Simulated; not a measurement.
# GaF3: one candidate of a structure search, part 4 of 4

The task: take a trial cell of GaF3 to zero force and stress, then test the end with a random kick.

DFT PBE, scalar-relativistic, plane waves, PAW. Earlier steps stand in the parts before.

**8. The kicked end on a coarse mesh**

The end of the kicked run is made exact in the group found at a tolerance of 0.05 Å and reduced to its primitive cell.

Input file input.yaml:

```yaml
crystal:
  lattice:
    - [3.0773965206, 0.0, 0.0]
    - [0.0005392173, 3.8567320062, 0.0]
    - [0.1196041819, 0.1848568015, 11.0513359268]
  atoms:
    - { symbol: Ga, position: [0.1861940509, 0.0411167318, 0.2450301333] }
    - { symbol: Ga, position: [0.1883844497, 0.7905836747, 0.7549492282] }
    - { symbol: F, position: [0.1817165177, 0.2614621709, 0.3815324522] }
    - { symbol: F, position: [0.6846310613, 0.7853687231, 0.8652842989] }
    - { symbol: F, position: [0.1913206976, 0.2744428266, 0.108499358] }
    - { symbol: F, position: [0.6925503915, 0.7956452076, 0.6447114048] }
    - { symbol: F, position: [0.6863328036, 0.7608022968, 0.2451189668] }
    - { symbol: F, position: [0.1888700277, 0.2905783685, 0.7548741578] }
basis:
  ecutwfc: 420
kpoints:
  mp_grid: { grid: [6, 4, 2] }
hamiltonian:
  xc: pbe
scf:
  occupations: { method: gaussian, width: 0.1 }
  lower_state_search: "off"
output:
  forces: true
  stress: true
  eigenvalues: true
```

The run is started by

```sh
$ dft run input.yaml --threads 1 --pin off --max-ram 2048MiB --backend cpu --events-out ev --progress --plain --runs-dir out
```

The program printed, shortened:

```text
[...]
SCF converged after 9 iterations
Free energy (F): -12418.829348 eV
[...]
E sigma→0 (E₀):  -12418.829348 eV
Fermi energy:    0.873199 eV
[...]
--- Forces (eV/Å), atoms counted from 1 ---
  atom   1  Ga     0.00173697    -0.01697207    -0.00040762
  atom   2  Ga     0.00574540     0.00061804     0.00307530
  atom   3  F     -0.00017402     0.00636362     0.01211073
[...]
  atom   5  F     -0.00051348     0.00442405    -0.00840802
  atom   6  F      0.00122515    -0.00017017    -0.01151098
  atom   7  F     -0.00118153     0.00645489    -0.00119356
  atom   8  F     -0.00170503    -0.00092633    -0.00053478
[...]
--- Stress (GPa, compression-positive) ---
       -0.008201       0.000154      -0.014357
        0.000154       0.012519      -0.005869
       -0.014357      -0.005869      -0.074672
  P = ⅓ Tr σ = -0.0235 GPa (-0.235 kbar)
--- Band table (eV; the first three rows and the last of 28) ---
[...]
```

Run time: 11 s. Hardware: 1 thread of Arm Neoverse V2, shared host; peak memory 0.37 GiB.

From the probe: pressure 0.0 GPa, largest force 0.02 eV/Å, gap on this mesh 3.89 eV. The relaxation goes to the converged mesh at once.

**9. Relaxation on the finer mesh (after the kick)**

input.yaml: that of step 8 with these lines changed.

```diff
@@ -17,3 +17,3 @@
 kpoints:
-  mp_grid: { grid: [6, 4, 2] }
+  mp_grid: { grid: [8, 6, 2] }
 hamiltonian:
@@ -21,4 +21,3 @@
 scf:
-  occupations: { method: gaussian, width: 0.1 }
-  lower_state_search: "off"
+  occupations: { method: gaussian, width: 0.02 }
 output:
@@ -27 +26,10 @@
   eigenvalues: true
+  write_density: true
+  write_potential: true
+  elf: true
+  volumetric_format: npy
+relax:
+  adjacent_minimum: "off"
+  f_tol: 0.01
+  max_steps: 80
+  cell: { stress_tol: 0.05 }
```

The run is started by

```sh
$ dft run input.yaml --threads 1 --pin off --max-ram 2048MiB --backend cpu --events-out ev --progress --plain --runs-dir out
```

The program printed:

```text
Warning: RAYON_NUM_THREADS=1 ignored (pool sized by the plan → 1); use --threads N
[... 9 set-up lines as earlier in the session ...]
Crystal: 8 atoms, lattice volume = 131.165 Å³
Basis set: ecut = 420 eV, 2565 PW (Γ), exchange–correlation on 48×54×150 points (8 copies of the dense FFT grid, shifted against one another)
Bands: 42, of which v1, the nominal top of the filled ones, is band 34 counted from 1 (33 counted from 0)
[... 2 set-up lines as earlier in the session ...]
k-points: 52 of 96 (time reversal used)
[... 8 set-up lines as earlier in the session ...]
SCF iter   1: F=—  HF=-12418.837402 eV  |F-HF|=—  |Δ(HF+E_count)|=         —  Δρ=2.32e-3  dr2=1.91e-2  ethr=1.77e-3  ⟨swp⟩=6.0  Hψ=8572  notcnv=0  defer=3
preconditioner: auto → Resta (q_TF=auto, 2.445 Å⁻¹)  ε∞=3.1  [insulator: Δε(μ)=4.305 eV  Ē_g=18.371 eV  σ=0.020 eV  W_gap=1.00  n_scr=32 (ndim 8)  ℏωp=26.7 eV  f_vac=0.326  D(μ)=0.00/eV (n_scr^D=0)  ε∞_Penn≈3.1]
SCF iter   2: F=—  HF=-12418.833934 eV  |F-HF|=—  |Δ(HF+E_count)|=   3.47e-3  Δρ=1.25e-3  dr2=7.62e-3  ethr=2.81e-5  ⟨swp⟩=2.4  Hψ=4031  notcnv=0  defer=134
SCF iter   3: F=—  HF=-12418.831222 eV  |F-HF|=—  |Δ(HF+E_count)|=   2.71e-3  Δρ=1.21e-3  dr2=3.61e-3  ethr=1.12e-5  ⟨swp⟩=2.0  Hψ=3268  notcnv=0  defer=134
SCF iter   4: F=—  HF=-12418.829526 eV  |F-HF|=—  |Δ(HF+E_count)|=   1.70e-3  Δρ=3.41e-4  dr2=3.00e-4  ethr=5.31e-6  ⟨swp⟩=2.0  Hψ=3196  notcnv=0  defer=134
SCF iter   5: F=—  HF=-12418.829412 eV  |F-HF|=—  |Δ(HF+E_count)|=   1.14e-4  Δρ=3.19e-4  dr2=9.10e-5  ethr=4.42e-7  ⟨swp⟩=2.1  Hψ=3285  notcnv=0  defer=130
SCF iter   6: F=—  HF=-12418.829343 eV  |F-HF|=—  |Δ(HF+E_count)|=   6.93e-5  Δρ=6.85e-5  dr2=6.29e-6  ethr=1.34e-7  ⟨swp⟩=2.0  Hψ=3680  notcnv=0  defer=130
SCF iter   7: F=—  HF=-12418.829343 eV  |F-HF|=—  |Δ(HF+E_count)|=   4.53e-7  Δρ=2.60e-5  dr2=7.81e-7  ethr=9.26e-9  ⟨swp⟩=2.0  Hψ=3446  notcnv=0  defer=130
SCF iter   8: F=—  HF=-12418.829343 eV  |F-HF|=—  |Δ(HF+E_count)|=   8.32e-8  Δρ=1.19e-5  dr2=1.40e-7  ethr=1.15e-9  ⟨swp⟩=2.0  Hψ=3584  notcnv=0  defer=130
SCF iter   9: F=-12418.829343 eV  HF=-12418.829343 eV  |F-HF|=1.37e-9  |Δ(HF+E_count)|=   6.14e-9  Δρ=3.14e-6  dr2=1.33e-8  ethr=1.47e-10  ⟨swp⟩=13.5  Hψ=14709  notcnv=0
SCF 1 converged in 9 iterations: F = -12418.829343 eV  dr2 = 1.33e-8
relax step   1: F+E_penalty+E_count = -12418.82934329 eV  Δ(F+E_penalty+E_count) = +0.000e0 eV  max|allowed force component| = 1.694e-2 eV/Å  Δτ_max = 0.0000 Å  P = -0.025 GPa  Ω = 131.165 Å³  (9 SCF iters, dr2 threshold 1.00e-7 eV, accepted)
Crystal: 8 atoms, lattice volume = 130.569 Å³
Basis set: ecut = 420 eV, 2545 PW (Γ), exchange–correlation on 48×54×150 points (8 copies of the dense FFT grid, shifted against one another)
[... 2 set-up lines as earlier in the session ...]
iter 1 solved again at ethr=2.65e-6 eV; its pass at ethr=3.10e-3 eV (dr2=1.81e-3 eV) is discarded
SCF iter   1: F=—  HF=-12418.832428 eV  |F-HF|=—  |Δ(HF+E_count)|=         —  Δρ=2.27e-3  dr2=1.84e-3  ethr=2.65e-6  ⟨swp⟩=2.2  Hψ=9910  notcnv=0
preconditioner: auto → Resta (q_TF=auto, 2.447 Å⁻¹)  ε∞=3.1  [insulator: Δε(μ)=3.886 eV  Ē_g=18.359 eV  σ=0.020 eV  W_gap=1.00  n_scr=32 (ndim 8)  ℏωp=26.8 eV  f_vac=0.323  D(μ)=0.00/eV (n_scr^D=0)  ε∞_Penn≈3.1]
SCF iter   2: F=—  HF=-12418.832021 eV  |F-HF|=—  |Δ(HF+E_count)|=   4.06e-4  Δρ=1.06e-3  dr2=3.63e-4  ethr=2.65e-6  ⟨swp⟩=2.0  Hψ=3998  notcnv=0
SCF iter   3: F=—  HF=-12418.832013 eV  |F-HF|=—  |Δ(HF+E_count)|=   8.32e-6  Δρ=2.54e-4  dr2=4.32e-5  ethr=5.34e-7  ⟨swp⟩=2.0  Hψ=4046  notcnv=0
SCF iter   4: F=—  HF=-12418.832007 eV  |F-HF|=—  |Δ(HF+E_count)|=   6.02e-6  Δρ=6.81e-5  dr2=3.60e-6  ethr=6.36e-8  ⟨swp⟩=2.0  Hψ=3654  notcnv=0
SCF iter   5: F=—  HF=-12418.832010 eV  |F-HF|=—  |Δ(HF+E_count)|=   2.62e-6  Δρ=3.39e-5  dr2=1.00e-6  ethr=5.29e-9  ⟨swp⟩=2.0  Hψ=3669  notcnv=0
SCF iter   6: F=—  HF=-12418.832009 eV  |F-HF|=—  |Δ(HF+E_count)|=   2.50e-7  Δρ=7.44e-6  dr2=7.50e-8  ethr=1.47e-9  ⟨swp⟩=2.0  Hψ=3716  notcnv=0
SCF iter   7: F=-12418.832009 eV  HF=-12418.832009 eV  |F-HF|=1.10e-8  |Δ(HF+E_count)|=   4.30e-9  Δρ=3.68e-6  dr2=1.42e-8  ethr=2.64e-11  ⟨swp⟩=8.1  Hψ=13147  notcnv=0
SCF 2 converged in 7 iterations: F = -12418.832009 eV  dr2 = 1.42e-8
relax step   2: F+E_penalty+E_count = -12418.83200942 eV  Δ(F+E_penalty+E_count) = -2.666e-3 eV  max|allowed force component| = 1.076e-2 eV/Å  Δτ_max = 0.0125 Å  P = -0.000 GPa  Ω = 130.569 Å³  energy of the carried Pulay correction = +2.213e-3 eV  (7 SCF iters, dr2 threshold 1.79e-8 eV, accepted)
Crystal: 8 atoms, lattice volume = 129.704 Å³
Basis set: ecut = 420 eV, 2525 PW (Γ), exchange–correlation on 48×54×150 points (8 copies of the dense FFT grid, shifted against one another)
iter 1 solved again at ethr=1.70e-5 eV; its pass at ethr=3.10e-3 eV (dr2=1.16e-2 eV) is discarded
SCF iter   1: F=—  HF=-12418.838291 eV  |F-HF|=—  |Δ(HF+E_count)|=         —  Δρ=5.66e-3  dr2=1.15e-2  ethr=1.70e-5  ⟨swp⟩=2.7  Hψ=9813  notcnv=0
preconditioner: auto → Resta (q_TF=auto, 2.450 Å⁻¹)  ε∞=3.1  [insulator: Δε(μ)=3.883 eV  Ē_g=18.371 eV  σ=0.020 eV  W_gap=1.00  n_scr=32 (ndim 8)  ℏωp=26.9 eV  f_vac=0.319  D(μ)=0.00/eV (n_scr^D=0)  ε∞_Penn≈3.1]
SCF iter   2: F=—  HF=-12418.835570 eV  |F-HF|=—  |Δ(HF+E_count)|=   2.72e-3  Δρ=2.63e-3  dr2=2.29e-3  ethr=1.70e-5  ⟨swp⟩=2.4  Hψ=3997  notcnv=0
SCF iter   3: F=—  HF=-12418.835500 eV  |F-HF|=—  |Δ(HF+E_count)|=   6.92e-5  Δρ=4.66e-4  dr2=1.49e-4  ethr=3.36e-6  ⟨swp⟩=2.1  Hψ=4061  notcnv=0
SCF iter   4: F=—  HF=-12418.835491 eV  |F-HF|=—  |Δ(HF+E_count)|=   9.12e-6  Δρ=1.58e-4  dr2=1.81e-5  ethr=2.19e-7  ⟨swp⟩=2.0  Hψ=3705  notcnv=0
SCF iter   5: F=—  HF=-12418.835562 eV  |F-HF|=—  |Δ(HF+E_count)|=   7.07e-5  Δρ=5.93e-5  dr2=3.02e-6  ethr=2.66e-8  ⟨swp⟩=2.0  Hψ=3812  notcnv=0
SCF iter   6: F=—  HF=-12418.835563 eV  |F-HF|=—  |Δ(HF+E_count)|=   7.10e-7  Δρ=1.86e-5  dr2=3.66e-7  ethr=4.44e-9  ⟨swp⟩=2.0  Hψ=3449  notcnv=0
SCF iter   7: F=—  HF=-12418.835563 eV  |F-HF|=—  |Δ(HF+E_count)|=   1.68e-8  Δρ=5.86e-6  dr2=4.42e-8  ethr=5.38e-10  ⟨swp⟩=2.0  Hψ=3220  notcnv=0
SCF iter   8: F=—  HF=-12418.835563 eV  |F-HF|=—  |Δ(HF+E_count)|=   2.68e-9  Δρ=3.24e-6  dr2=1.12e-8  ethr=1.20e-11  ⟨swp⟩=7.8  Hψ=12660  notcnv=0
SCF iter   9: F=-12418.835563 eV  HF=-12418.835563 eV  |F-HF|=4.04e-10  |Δ(HF+E_count)|=   2.96e-9  Δρ=7.65e-7  dr2=1.03e-9  ethr=1.20e-11  ⟨swp⟩=7.6  Hψ=12323  notcnv=0
SCF 3 converged in 9 iterations: F = -12418.835563 eV  dr2 = 1.03e-9
relax step   3: F+E_penalty+E_count = -12418.83556264 eV  Δ(F+E_penalty+E_count) = -3.553e-3 eV  max|allowed force component| = 5.347e-3 eV/Å  Δτ_max = 0.0256 Å  P = +0.016 GPa  Ω = 129.704 Å³  energy of the carried Pulay correction = +5.439e-3 eV  (9 SCF iters, dr2 threshold 8.15e-9 eV, accepted)
[... 10 lines left out ...]
relax step   4: F+E_penalty+E_count = -12418.83099967 eV  Δ(F+E_penalty+E_count) = +4.563e-3 eV  max|allowed force component| = 5.266e-3 eV/Å  Δτ_max = 0.0000 Å  P = -0.058 GPa  Ω = 129.704 Å³  stress off target by 1.16e-1 GPa  SCF on the basis re-selected at this cell (its energy is not comparable with the rows above)  (6 SCF iters)
[... 15 lines left out ...]
relax step   5: F+E_penalty+E_count = -12418.83698320 eV  Δ(F+E_penalty+E_count) = -5.984e-3 eV  max|allowed force component| = 5.925e-3 eV/Å  Δτ_max = 0.0436 Å  P = +0.016 GPa  Ω = 128.264 Å³  energy of the carried Pulay correction = +5.390e-3 eV  (9 SCF iters, dr2 threshold 3.38e-8 eV, accepted)
[... 10 lines left out ...]
relax step   6: F+E_penalty+E_count = -12418.83211097 eV  Δ(F+E_penalty+E_count) = +4.872e-3 eV  max|allowed force component| = 5.838e-3 eV/Å  Δτ_max = 0.0000 Å  P = -0.059 GPa  Ω = 128.264 Å³  stress off target by 9.57e-2 GPa  SCF on the basis re-selected at this cell (its energy is not comparable with the rows above)  (7 SCF iters)
[... 14 lines left out ...]
relax step   7: F+E_penalty+E_count = -12418.83710583 eV  Δ(F+E_penalty+E_count) = -4.995e-3 eV  max|allowed force component| = 7.919e-3 eV/Å  Δτ_max = 0.0344 Å  P = +0.021 GPa  Ω = 127.064 Å³  energy of the carried Pulay correction = +4.573e-3 eV  (8 SCF iters, dr2 threshold 2.29e-8 eV, accepted)
[... 11 lines left out ...]
relax step   8: F+E_penalty+E_count = -12418.83678433 eV  Δ(F+E_penalty+E_count) = +3.215e-4 eV  max|allowed force component| = 1.455e-3 eV/Å  Δτ_max = 0.0055 Å  P = -0.000 GPa  Ω = 127.153 Å³  energy of the carried Pulay correction = +4.232e-3 eV  (7 SCF iters, dr2 threshold 6.51e-9 eV, accepted)
Basis set: ecut = 420 eV, 2485 PW (Γ), exchange–correlation on 48×54×144 points (8 copies of the dense FFT grid, shifted against one another)
iter 1 solved again at ethr=3.24e-7 eV; its pass at ethr=3.10e-3 eV (dr2=2.20e-4 eV) is discarded
SCF iter   1: F=—  HF=-12418.832709 eV  |F-HF|=—  |Δ(HF+E_count)|=         —  Δρ=9.72e-5  dr2=1.73e-6  ethr=3.24e-7  ⟨swp⟩=3.0  Hψ=14231  notcnv=0
preconditioner: auto → Resta (q_TF=auto, 2.458 Å⁻¹)  ε∞=3.2  [insulator: Δε(μ)=3.879 eV  Ē_g=18.389 eV  σ=0.020 eV  W_gap=1.00  n_scr=32 (ndim 8)  ℏωp=27.2 eV  f_vac=0.307  D(μ)=0.00/eV (n_scr^D=0)  ε∞_Penn≈3.2]
SCF iter   2: F=—  HF=-12418.833000 eV  |F-HF|=—  |Δ(HF+E_count)|=   2.91e-4  Δρ=4.45e-5  dr2=5.10e-7  ethr=2.55e-9  ⟨swp⟩=2.0  Hψ=4005  notcnv=0
SCF iter   3: F=—  HF=-12418.833000 eV  |F-HF|=—  |Δ(HF+E_count)|=   3.75e-7  Δρ=1.78e-5  dr2=5.64e-8  ethr=7.51e-10  ⟨swp⟩=2.6  Hψ=3534  notcnv=0
SCF iter   4: F=—  HF=-12418.833000 eV  |F-HF|=—  |Δ(HF+E_count)|=   6.39e-8  Δρ=2.35e-6  dr2=3.42e-9  ethr=8.29e-11  ⟨swp⟩=2.0  Hψ=3898  notcnv=0
SCF iter   5: F=—  HF=-12418.833000 eV  |F-HF|=—  |Δ(HF+E_count)|=  8.91e-10  Δρ=5.69e-7  dr2=3.01e-10  ethr=5.03e-12  ⟨swp⟩=2.0  Hψ=3934  notcnv=0
SCF iter   6: F=-12418.833000 eV  HF=-12418.833000 eV  |F-HF|=1.64e-11  |Δ(HF+E_count)|=  8.00e-11  Δρ=2.41e-7  dr2=5.34e-11  ethr=1.00e-12  ⟨swp⟩=6.0  Hψ=10040  notcnv=0
SCF 9 converged in 6 iterations: F = -12418.833000 eV  dr2 = 5.34e-11
relax step   9: F+E_penalty+E_count = -12418.83300016 eV  Δ(F+E_penalty+E_count) = +3.784e-3 eV  max|allowed force component| = 1.401e-3 eV/Å  Δτ_max = 0.0000 Å  P = -0.061 GPa  Ω = 127.153 Å³  stress off target by 1.09e-1 GPa  SCF on the basis re-selected at this cell (its energy is not comparable with the rows above)  (6 SCF iters)
basis re-selected at this cell: Δ(F+E_penalty+E_count) = +3.784e-3 eV, ΔP = -0.060 GPa vs the last step (what re-selecting the basis moved, of the pressure what is left beyond the Pulay correction that the steps carried, after the strain that the cell walked since its last selection, with what the two solves' SCF thresholds leave and, on support functions, any second-order correction that the steps lacked; it is no measure of the basis error at this ecutwfc). The dense FFT grid was sized anew with the basis: this SCF ran on 24×27×72 points, the steps before it on 24×27×75, so part of this shift can come from that change (see relax.cell in the input reference). This SCF's stress stands 1.09e-1 GPa from its target on what of the cell is left free (relax.cell.stress_tol is 5.00e-2 GPa) and its largest allowed force component is 1.40e-3 eV/Å (relax.f_tol is 1.00e-2 eV/Å): not within both, so this SCF does not close the relaxation
Step cancelled. What follows is not a result of the run: it is the report of the last solve that finished, which converged after 6 SCF iterations.
Free energy (F): -12418.833000 eV
Harris-Foulkes:  -12418.833000 eV  (|F-HF|=1.64e-11)
Internal energy: -12418.833000 eV  (E = F + TS)
E sigma→0 (E₀):  -12418.833000 eV
Fermi energy:    1.145111 eV
--- Per-component energies (eV) ---
  E_band       = -617.541338
  E_kinetic    = 1463.590084
  E_local      = -9922.305437  (includes V_loc(G=0)·N_el)
  E_nonlocal   = 1310.427619
  E_hartree    = 4254.466036
  E_xc         = -608.047882
  E_vxc        = -718.844003  (∫ρ·V_xc dr)
  E_paw        = -5204.486484  (= ΣΔE_a)
  E_vpaw       = -1259.353515  (= ΣTr[D̂ρ^β])
  E_aug_tail   = 0.012226  (compensation charges beyond the density's cutoff)
  E_ewald      = -3712.489161
  E_smearing   = -0.000000  (= −TS)
  E_closure    = -0.000000  (closes the sum)
  Σ components = -12418.833000   (vs F -12418.833000, Δ=0.00e0)
--- Forces (eV/Å), atoms counted from 1 ---
  atom   1  Ga    -0.00038492    -0.00073476    -0.00140208
  atom   2  Ga    -0.00100996    -0.00054829    -0.00024530
  atom   3  F      0.00023705     0.00022800    -0.00001988
  atom   4  F      0.00110500     0.00035659    -0.00000736
  atom   5  F      0.00004759     0.00040519     0.00011529
  atom   6  F     -0.00072905    -0.00037214     0.00049968
  atom   7  F      0.00038126     0.00070715     0.00054250
  atom   8  F      0.00035340    -0.00004277     0.00050674
  max |Σ_I F_I| component: 1.04e-5 eV/Å
--- Stress (GPa, compression-positive) ---
       -0.034586      -0.000112      -0.004696
       -0.000112      -0.040984      -0.012703
       -0.004696      -0.012703      -0.106001
  P = ⅓ Tr σ = -0.0605 GPa (-0.605 kbar)
--- Band table (eV; the first three rows and the last of 52) ---
  k-point 0: bands = ["-23.7068", "-21.7823", "-21.2713", "-21.1495", "-20.9172", "-20.7603", "-13.5804", "-13.4662", "-13.2073", "-13.1165", "-13.0644", "-12.5695", "-12.4371", "-12.3565", "-12.2540", "-11.9588", "-5.6270", "-5.0096", "-4.8907", "-4.3428", "-3.8577", "-3.7166", "-3.2321", "-2.7025", "-2.0834", "-1.7561", "-1.6750", "-1.6453", "-1.4232", "-1.3462", "-1.3371", "-1.3335", "-1.2072", "-1.1856", "3.0845", "4.1199", "7.8981", "8.5596", "9.7773", "10.1787", "12.7626", "13.5788"]
  k-point 1: bands = ["-23.7068", "-21.7823", "-21.2719", "-21.1489", "-20.9172", "-20.7605", "-13.5804", "-13.4662", "-13.2073", "-13.1165", "-13.0644", "-12.5695", "-12.4371", "-12.3565", "-12.2540", "-11.9588", "-5.6268", "-5.0096", "-4.8908", "-4.3426", "-3.8081", "-3.7768", "-3.2320", "-2.6892", "-2.0830", "-1.7564", "-1.6601", "-1.6055", "-1.4234", "-1.4015", "-1.3451", "-1.3336", "-1.2089", "-1.1847", "3.1557", "4.0239", "8.4538", "8.5440", "8.6440", "11.5099", "11.6914", "13.6508"]
  k-point 2: bands = ["-23.6950", "-21.7142", "-21.2770", "-21.1472", "-20.9431", "-20.7577", "-13.5846", "-13.4612", "-13.2071", "-13.1126", "-13.0738", "-12.5693", "-12.4368", "-12.3661", "-12.2616", "-12.1271", "-5.7943", "-5.2271", "-4.9791", "-4.4170", "-3.5891", "-3.3040", "-3.1792", "-2.6721", "-2.2206", "-1.7966", "-1.7535", "-1.6647", "-1.4760", "-1.4157", "-1.3545", "-1.2158", "-1.2046", "-1.1694", "3.4172", "4.5522", "8.1023", "8.3008", "9.8161", "10.3843", "12.3125", "13.1901"]
  k-point 51: bands = ["-23.5170", "-21.1943", "-21.1288", "-21.0520", "-20.9810", "-20.8032", "-13.3129", "-13.2681", "-13.1788", "-13.1550", "-13.0721", "-12.7020", "-12.3970", "-12.3659", "-12.2563", "-12.0339", "-7.3986", "-6.7951", "-5.4955", "-3.8534", "-3.7953", "-3.7271", "-3.4967", "-2.9801", "-2.9309", "-2.0480", "-1.9963", "-1.7710", "-1.6934", "-1.6614", "-1.5604", "-1.4935", "-1.0904", "-0.8439", "6.6958", "8.1640", "8.5728", "10.1849", "10.5905", "11.3530", "11.5363", "12.3197"]
End of that report.
Error: SIGTERM received: cancelled by the caller after 9 completed ionic steps
```

Run time: 4.3 min. Hardware: 1 thread of Arm Neoverse V2, shared host.

It was stopped at the time limit.

**10. Outcome**

What follows sums up all 4 parts. Changes of volume or cell count from the first structure of part 1.

```
                                                              quantity                                                                      value
                          symmetry at the first end (tolerance 0.02 Å)                                               space group P4/mmm (No. 123)
                                                     conventional cell  a = 3.200 Å, b = 3.200 Å, c = 6.554 Å, α = 90.00°, β = 90.00°, γ = 90.00°
                                                                volume                                                              16.78 Å³/atom
energy over the elements (uncorrected; H, N, O, F and Cl as molecules)                                                              -2.14 eV/atom
                                                       gap on the mesh                                                                    3.74 eV
```

In words: The space group P4/mmm (No. 123) is kept, and the volume per atom grows by 32.1 % from the first guess. A negative formation energy is needed for stability but isn't enough; other structures and compounds were not set against it here. The kicked cell fell well below the first end on the coarse mesh, so that end is a saddle point or a shallow minimum. Where a structure here is layered, its layers are held mostly by dispersion, which this level lacks, so their spacing and the stiffness across them are unreliable there.
